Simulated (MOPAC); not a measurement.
# C4H9B (SMILES C=CB(C)C): AM1

What is the adiabatic ionisation energy of C4H9B at AM1? 

The calculation is run with MOPAC 23.2.5.

11 further runs of the same task are left out: 11 set aside as unsound or not needed.

**1. The system as given**

C4H9B has 14 atoms, charge 0, and is taken as a singlet. SMILES: `C=CB(C)C`. All atoms were displaced at random from a relaxed shape. The run starts from this shape.

Bond lengths: C1–C2 1.345 Å, C2–B3 1.559 Å, B3–C4 1.573 Å, B3–C5 1.585 Å, C1–H6 1.076 Å, C1–H7 1.075 Å, C2–H8 1.106 Å, C4–H9 1.102 Å, C4–H10 1.098 Å, C4–H11 1.092 Å, C5–H12 1.082 Å, C5–H13 1.109 Å, C5–H14 1.102 Å. Some angles: C1–C2–B3 124.8°, C2–B3–C4 122.6°, C2–B3–C5 118.1°, C4–B3–C5 119.3°, C1–C2–H8 115.5°, B3–C2–H8 119.7°, C2–C1–H6 120.5°, C2–C1–H7 123.3°, B3–C4–H9 108.7°, B3–C4–H10 109.4°.

**2. A geometry optimisation at AM1**

run.mop

```
GRADIENTS CYCLES=300 GNORM=0.01 DISP PRECISE AM1 AUX(PRECISION=6) THREADS=1
job C4H9B

C     -2.222374    -0.331530     0.132985
C     -1.182233     0.234125    -0.504660
B      0.309873     0.089488    -0.077368
C      0.759328    -0.780633     1.153490
C      1.408927     0.838230    -0.939018
H     -2.061674    -0.957059     0.993500
H     -3.242834    -0.217541    -0.186866
H     -1.444394     0.869731    -1.371094
H      1.330210    -0.142530     1.846598
H      1.476163    -1.543267     0.819967
H     -0.053040    -1.250523     1.712682
H      2.423736     0.699275    -0.589154
H      1.325703     0.496226    -1.991198
H      1.163982     1.912132    -0.945243
```

Run with:

```sh
$ mopac run.mop
```

run.out:

```text
MOPAC v23.2.5
AM1 CALCULATION RESULTS
[...]
 *  GNORM      - EXIT WHEN GRADIENT NORM DROPS BELOW 0.010
[...]
           Empirical Formula: C4 H9 B  =    14 atoms
      MOLECULAR POINT GROUP   :   Cs
[...]
 CYCLE:     1 TIME:   0.008 TIME LEFT:  2.00D  GRAD.:    90.779 HEAT:  8.560093
[...]
 CYCLE:   219 TIME:   0.000 TIME LEFT:  2.00D  GRAD.:     0.021 HEAT:  2.679334
[...]
     SCF FIELD WAS ACHIEVED
[...]
                              SUM =          2.67933 KCAL/MOL = FINAL HEAT OF FORMATION
          TOTAL ENERGY            =       -705.29278 EV
          ELECTRONIC ENERGY       =      -2657.72949 EV
          CORE-CORE REPULSION     =       1952.43671 EV
          COSMO AREA              =        129.09 SQUARE ANGSTROMS
          COSMO VOLUME            =        117.04 CUBIC ANGSTROMS
          GRADIENT NORM           =          0.02112          =       0.00565 PER ATOM
          IONIZATION POTENTIAL    =         10.080337 EV
          HOMO LUMO ENERGIES (EV) =        -10.080  1.014
          NO. OF FILLED LEVELS    =         14
          MOLECULAR WEIGHT        =         67.9251         POINT GROUP:  C1
[...]
              NET ATOMIC CHARGES AND DIPOLE CONTRIBUTIONS
  ATOM NO.   TYPE          CHARGE      No. of ELECS.   s-Pop       p-Pop
    1          C          -0.189795        4.1898     1.24284     2.94695
    2          C          -0.277425        4.2774     1.25735     3.02008
    3          B           0.276152        2.7238     1.17519     1.54866
    4          C          -0.327472        4.3275     1.23653     3.09094
    5          C          -0.327640        4.3276     1.23645     3.09119
    6          H           0.104750        0.8953     0.89525
    7          H           0.103205        0.8968     0.89679
    8          H           0.116529        0.8835     0.88347
    9          H           0.096825        0.9032     0.90318
   10          H           0.077884        0.9221     0.92212
   11          H           0.086408        0.9136     0.91359
   12          H           0.082046        0.9180     0.91795
[...]
 DIPOLE           X         Y         Z       TOTAL
 POINT-CHG.     0.294    -0.116     0.039     0.318
 HYBRID        -0.144     0.071    -0.054     0.170
 SUM            0.150    -0.045    -0.016     0.157
[...]
 * JOB ENDED NORMALLY *
[...]
```

Run time: 0.75 s. Hardware: 1 thread of Arm Neoverse V2, shared host.

Step by step:

| step | energy from the first frame kept (eV) | largest force (eV/Å) |
| --- | --- | --- |
| 0 | 0.0000 | 2.1693 |
| 9 | -0.2358 | 0.2500 |
| 18 | -0.2394 | 0.0372 |
| 27 | -0.2402 | 0.0077 |
| 36 | -0.2402 | 0.0015 |
| 45 | -0.2402 | 0.0016 |
| 54 | -0.2403 | 0.0779 |
| 63 | -0.2416 | 0.1149 |
| 72 | -0.2448 | 0.1624 |
| 81 | -0.2470 | 0.0611 |
| 90 | -0.2474 | 0.0380 |
| 99 | -0.2491 | 0.0557 |
| 108 | -0.2493 | 0.1434 |
| 117 | -0.2501 | 0.0061 |
| 126 | -0.2508 | 0.0303 |
| 135 | -0.2524 | 0.0826 |
| 144 | -0.2533 | 0.0150 |
| 153 | -0.2538 | 0.0156 |
| 162 | -0.2541 | 0.0148 |
| 171 | -0.2545 | 0.0128 |
| 180 | -0.2549 | 0.0086 |
| 189 | -0.2549 | 0.0036 |
| 198 | -0.2549 | 0.0010 |
| 207 | -0.2550 | 0.0030 |
| 216 | -0.2550 | 0.0004 |
| 218 | -0.2550 | 0.0004 |

After the run. Bond lengths: C1–C2 1.329 Å, C2–B3 1.534 Å, B3–C4 1.535 Å, B3–C5 1.536 Å, C1–H6 1.099 Å, C1–H7 1.099 Å, C2–H8 1.100 Å, C4–H9 1.112 Å, C4–H10 1.109 Å, C4–H11 1.110 Å, C5–H12 1.110 Å, C5–H13 1.113 Å, C5–H14 1.109 Å. Some angles: C1–C2–B3 126.1°, C2–B3–C4 120.0°, C2–B3–C5 118.8°, C4–B3–C5 121.2°, C1–C2–H8 121.9°, B3–C2–H8 111.9°, C2–C1–H6 122.7°, C2–C1–H7 122.7°, B3–C4–H9 106.3°, B3–C4–H10 110.7°.

**3. The doublet cation: a geometry optimisation at AM1**

mol.mop

```
AM1 DISP DOUBLET GNORM=0.05 CHARGE=1 CYCLES=300 THREADS=1 AUX(PRECISION=6)
optimise of C4H9B

C -2.174112 1 -0.385686 1 -0.115392 1
C -1.160676 1 0.473353 1 -0.141887 1
B 0.325882 1 0.122513 1 -0.004259 1
C 0.818004 1 -0.672063 1 1.213596 1
C 1.301568 1 0.601936 1 -1.088892 1
H -2.033740 1 -1.465814 1 0.028887 1
H -3.219418 1 -0.075017 1 -0.248523 1
H -1.315852 1 1.551852 1 -0.289471 1
H 0.861952 1 0.048609 1 2.059713 1
H 1.824150 1 -1.097867 1 1.023359 1
H 0.089219 1 -1.477679 1 1.443266 1
H 2.298586 1 0.795126 1 -0.641882 1
H 1.370611 1 -0.232795 1 -1.821532 1
H 0.916947 1 1.513900 1 -1.589071 1
```

Run with:

```sh
$ mopac mol.mop
```

mol.out:

```text
MOPAC v23.2.5
AM1 CALCULATION RESULTS
[...]
 *  GNORM      - EXIT WHEN GRADIENT NORM DROPS BELOW 0.050
[...]
           Empirical Formula: C4 H9 B  =    14 atoms
      MOLECULAR POINT GROUP   :   C1
[...]
 CYCLE:     1 TIME:   0.016 TIME LEFT:  2.00D  GRAD.:   167.470 HEAT:  225.8112
[...]
 CYCLE:   108 TIME:   0.008 TIME LEFT:  2.00D  GRAD.:     0.039 HEAT:  210.7500
[...]
     SCF FIELD WAS ACHIEVED
[...]
                              SUM =        210.74996 KCAL/MOL = FINAL HEAT OF FORMATION
          TOTAL ENERGY            =       -696.26999 EV
          ELECTRONIC ENERGY       =      -2637.27691 EV
          CORE-CORE REPULSION     =       1941.00692 EV
          COSMO AREA              =        129.97 SQUARE ANGSTROMS
          COSMO VOLUME            =        118.05 CUBIC ANGSTROMS
          GRADIENT NORM           =          0.03932          =       0.01051 PER ATOM
          IONIZATION POTENTIAL    =         15.754294 EV
          ALPHA SOMO LUMO (EV)    =        -15.754 -6.483
          BETA  SOMO LUMO (EV)    =        -16.450 -7.722
          NO. OF ALPHA ELECTRONS  =         14
          NO. OF BETA  ELECTRONS  =         13
          MOLECULAR WEIGHT        =         67.9251         POINT GROUP:  C1
[...]
              NET ATOMIC CHARGES AND DIPOLE CONTRIBUTIONS
  ATOM NO.   TYPE          CHARGE      No. of ELECS.   s-Pop       p-Pop
    1          C          -0.017697        4.0177     1.29027     2.72743
    2          C          -0.072365        4.0724     1.32617     2.74620
    3          B           0.304123        2.6959     1.20502     1.49086
    4          C          -0.329925        4.3299     1.24057     3.08936
    5          C          -0.327550        4.3276     1.23596     3.09159
    6          H           0.209524        0.7905     0.79048
    7          H           0.212878        0.7871     0.78712
    8          H           0.224074        0.7759     0.77593
    9          H           0.148873        0.8511     0.85113
   10          H           0.145608        0.8544     0.85439
   11          H           0.105794        0.8942     0.89421
   12          H           0.144257        0.8557     0.85574
[...]
 DIPOLE           X         Y         Z       TOTAL
 POINT-CHG.    -3.131    -0.144    -0.353     3.154
 HYBRID        -0.595     0.153     0.109     0.624
 SUM           -3.725     0.008    -0.243     3.733
[...]
                    (S**2)  =    0.769958
[...]
 * JOB ENDED NORMALLY *
[...]
```

It took 0.44 s on 1 thread of Arm Neoverse V2, shared host.

The path in brief:

```csv
step,energy from the first frame kept (eV),largest force (eV/Å)
0,0.0000,5.0516
5,-0.2694,1.3015
10,-0.4920,0.7101
15,-0.5885,0.1943
20,-0.6051,0.1895
25,-0.6238,0.1508
30,-0.6324,0.1201
35,-0.6357,0.0735
40,-0.6385,0.0355
45,-0.6395,0.0427
50,-0.6418,0.0395
55,-0.6438,0.0594
60,-0.6470,0.0656
65,-0.6503,0.0647
70,-0.6522,0.0470
75,-0.6530,0.0199
80,-0.6531,0.0095
85,-0.6531,0.0083
90,-0.6531,0.0031
95,-0.6531,0.0025
100,-0.6531,0.0054
105,-0.6531,0.0017
107,-0.6531,0.0007
```

After the run. Bond lengths: C1–C2 1.367 Å, C2–B3 1.553 Å, B3–C4 1.530 Å, B3–C5 1.522 Å, C1–H6 1.108 Å, C1–H7 1.110 Å, C2–H8 1.111 Å, C4–H9 1.116 Å, C4–H10 1.115 Å, C4–H11 1.109 Å, C5–H12 1.115 Å, C5–H13 1.116 Å, C5–H14 1.109 Å. Some angles: C1–C2–B3 127.5°, C2–B3–C4 112.5°, C2–B3–C5 119.1°, C4–B3–C5 128.4°, C1–C2–H8 122.9°, B3–C2–H8 109.7°, C2–C1–H6 122.9°, C2–C1–H7 121.7°, B3–C4–H9 105.9°, B3–C4–H10 106.1°.

**4. What came out**

Level: AM1.

| quantity | value |
| --- | --- |
| run 1, AM1: total energy at the end | -25.91903 Eh |
| run 1, AM1: dipole moment | 0.16 D |
| run 1, AM1: HOMO energy | -10.08 eV |
| run 1, AM1: LUMO energy | 1.01 eV |
| run 1, AM1: HOMO–LUMO gap | 11.09 eV |
| run 1, AM1: heat of formation | 2.7 kcal/mol |
| doublet cation: total energy at the end | -25.58745 Eh |
| doublet cation: HOMO energy (over α and β) | -15.75 eV |
| doublet cation: LUMO energy (over α and β) | -7.72 eV |
| doublet cation: heat of formation | 210.7 kcal/mol |
| doublet cation: ⟨S²⟩ | 0.770 |
| adiabatic ionisation energy (to the doublet cation, no zero-point term) | 9.023 eV |

In words: The adiabatic ionisation energy (to the doublet cation, no zero-point term) is 9.02 eV (208 kcal/mol). The optimisation (run 1, AM1) took 218 steps and changed the energy by -0.255 eV. The optimisation (doublet cation) took 107 steps and changed the energy by -0.653 eV.
